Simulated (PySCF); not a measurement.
# RuI₂: a ladder of methods

Aim: at the PBE0 minimum of broken-symmetry (Ms = 1) RuI₂, found before, compare methods on energies and levels.

Computed with PySCF 2.14.0. Level: several methods, basis Ru def2-SVP with ECP28, I def2-SVP with ECP28, scalar-relativistic core potentials, no spin–orbit coupling, density fitting.

## (1) The starting structure

3 atoms, charge 0, spin multiplicity 3.

Bond lengths: Ru1–I2 2.561 Å, Ru1–I3 2.561 Å. Angles: I2–Ru1–I3 180.0°.

Z-matrix (Å, degrees; charge 0 multiplicity 3):
```
Ru
I  1 2.5611
I  1 2.5611 2 180.00
```

## (2) PBE0

One driver script runs all steps and calls PySCF; scf.py shows the equivalent input of each level. Each SCF starts from the density of the minimum. The driver also runs the species with one electron less or more at the same geometry (cation multiplicity 4, anion multiplicity 4); their logs are not shown.

scf.py reads:

```python
from pyscf import gto, scf, dft
mol = gto.M(atom='''
Ru     0.000000     0.000000    -0.000000
I      0.000000    -0.000000     2.561089
I     -0.000000     0.000000    -2.561089''',
    basis={'Ru': 'def2-SVP', 'I': 'def2-SVP'},
    ecp={'Ru': 'def2-SVP', 'I': 'def2-SVP'},
    charge=0, spin=2)
mf = dft.UKS(mol, xc='PBE0')
mf.grids.atom_grid = (99, 590)
aux = {'Ru': 'def2-universal-JKFIT', 'I': 'def2-universal-JKFIT'}
mf = mf.density_fit(auxbasis=aux)
mf.kernel()
```

The program printed:

```text
init E= -690.325588411151
[... the frontier-level lines of each cycle are left out ...]
cycle= 1 E= -690.325588412339  delta_E= -1.19e-09  |g|= 1.49e-05  |ddm|= 7.75e-05
cycle= 2 E= -690.325588412716  delta_E= -3.77e-10  |g|= 3.3e-05  |ddm|= 8.03e-05
cycle= 3 E= -690.325588413564  delta_E= -8.48e-10  |g|= 9.91e-06  |ddm|= 3.95e-05
Extra cycle  E= -690.325588414471  delta_E= -9.07e-10  |g|= 1.02e-05  |ddm|= 6.57e-05
converged SCF energy = -690.325588414471  <S^2> = 3.0097527  2S+1 = 3.610957
```

This level, with the species of one electron less or more, needed 8.8 s of wall time on 4 threads, shared host.

| Quantity | Value |
| --- | --- |
| energy | -690.325588 Eh |
| one electron less (charge +1) | -690.013837 Eh (quartet, ⟨S²⟩ 4.16) |
| one electron more (charge -1) | -690.451308 Eh (quartet, ⟨S²⟩ 3.76) |
| Mulliken charge of Ru1 | +0.20 e |

## (3) HF

Edit scf.py of step 2 so:

```diff
@@ -9,2 +9 @@
-mf = dft.UKS(mol, xc='PBE0')
-mf.grids.atom_grid = (99, 590)
+mf = scf.UHF(mol)
```

The program printed:

```text
init E= -687.443143580278
[... the frontier-level lines of each cycle are left out ...]
cycle= 1 E= -687.473026332259  delta_E= -0.0299  |g|= 0.088  |ddm|= 0.403
cycle= 2 E= -687.479791909771  delta_E= -0.00677  |g|= 0.0493  |ddm|= 0.185
cycle= 3 E= -687.482515455596  delta_E= -0.00272  |g|= 0.0303  |ddm|= 0.0854
cycle= 4 E= -687.484287643659  delta_E= -0.00177  |g|= 0.0093  |ddm|= 0.0917
cycle= 5 E= -687.484734898519  delta_E= -0.000447  |g|= 0.00528  |ddm|= 0.0477
cycle= 6 E= -687.484888433902  delta_E= -0.000154  |g|= 0.00274  |ddm|= 0.029
cycle= 7 E= -687.484948117246  delta_E= -5.97e-05  |g|= 0.00104  |ddm|= 0.0235
cycle= 8 E= -687.4849540559  delta_E= -5.94e-06  |g|= 0.000443  |ddm|= 0.0071
cycle= 9 E= -687.484954637727  delta_E= -5.82e-07  |g|= 0.000158  |ddm|= 0.00303
cycle= 10 E= -687.484954693651  delta_E= -5.59e-08  |g|= 5.18e-05  |ddm|= 0.000708
cycle= 11 E= -687.484954706252  delta_E= -1.26e-08  |g|= 4.02e-05  |ddm|= 0.000257
cycle= 12 E= -687.484954713819  delta_E= -7.57e-09  |g|= 3.92e-05  |ddm|= 0.000141
cycle= 13 E= -687.484954718428  delta_E= -4.61e-09  |g|= 3.91e-05  |ddm|= 8.48e-05
cycle= 14 E= -687.484954713999  delta_E= 4.43e-09  |g|= 3.9e-05  |ddm|= 7.92e-05
cycle= 15 E= -687.484954661275  delta_E= 5.27e-08  |g|= 3.74e-05  |ddm|= 0.000973
cycle= 16 E= -687.484954582376  delta_E= 7.89e-08  |g|= 3.5e-05  |ddm|= 0.00161
cycle= 17 E= -687.484954555911  delta_E= 2.65e-08  |g|= 3.38e-05  |ddm|= 0.000649
cycle= 18 E= -687.484954534887  delta_E= 2.1e-08  |g|= 3.13e-05  |ddm|= 0.0007
cycle= 19 E= -687.484954491742  delta_E= 4.31e-08  |g|= 2.13e-05  |ddm|= 0.00221
cycle= 20 E= -687.484954465689  delta_E= 2.61e-08  |g|= 6.59e-06  |ddm|= 0.00321
cycle= 21 E= -687.484954465195  delta_E= 4.94e-10  |g|= 3.6e-06  |ddm|= 0.000438
Extra cycle  E= -687.48495446523  delta_E= -3.47e-11  |g|= 2.78e-06  |ddm|= 8.17e-06
converged SCF energy = -687.48495446523  <S^2> = 3.0275966  2S+1 = 3.6208267
```

This level, with the species of one electron less or more, took 3.6 s.

- energy: -687.484954 Eh
- one electron less (charge +1): -687.197373 Eh (quartet, ⟨S²⟩ 4.64)
- one electron more (charge -1): -687.607729 Eh (quartet, ⟨S²⟩ 3.78)
- Mulliken charge of Ru1: +0.56 e

## (4) MP2

Edit scf.py of step 3 so:

```diff
@@ -12,0 +13,2 @@
+from pyscf.mp import dfump2
+dfump2.DFUMP2(mf, frozen=8).kernel()  # the driver gives MP2 a fitting basis of its own (RI)
```

The SCF cycles repeat those of step 3.

This level, with the species of one electron less or more, took 4.4 s.

```
energy                                                              : -688.008932 Eh
one electron less (charge +1)                                       : -687.709718 Eh (quartet, ⟨S²⟩ 4.64)
one electron more (charge -1)                                       : -688.153989 Eh (quartet, ⟨S²⟩ 3.78)
MP2 correlation in its own fitting basis (same spin, opposite spin) : -0.52398 Eh (-0.17610, -0.34787)
```

## (5) The ladder

| level | vertical ionisation energy (eV) | vertical electron affinity (eV) | wall time |
| --- | --- | --- | --- |
| PBE0 | 8.48 | 3.42 | 8.8 s |
| HF | 7.83 | 3.34 | 3.6 s |
| MP2 | 8.14 | 3.95 | 4.4 s |

Times are for 4 threads, shared host; PBE0 starts from its own converged density, so its time is not comparable. A dash stands where a species or a free atom was not run at that level, or the quantity is not defined.

## (6) What came out

| quantity | value |
| --- | --- |
| vertical ionisation energy, range | 7.83 (HF) to 8.48 (PBE0) eV |
| vertical electron affinity, range | 3.34 (HF) to 3.95 (MP2) eV |

**Reading.** The vertical ionisation energy spreads over 0.66 eV, from HF to PBE0; without a CCSD(T) value for it there is no yardstick here. Spin contamination is strong in at least one of the open-shell species at PBE0, HF, MP2. Without diffuse functions electron affinities tend to come out too low. The determinant is spin-contaminated (⟨S²⟩ = 3.01, pure value 2.00). This is the lowest SCF solution found for this spin; with open d or f shells other occupations or spin states may lie lower. Spin–orbit coupling, left out here, can matter for elements this heavy.
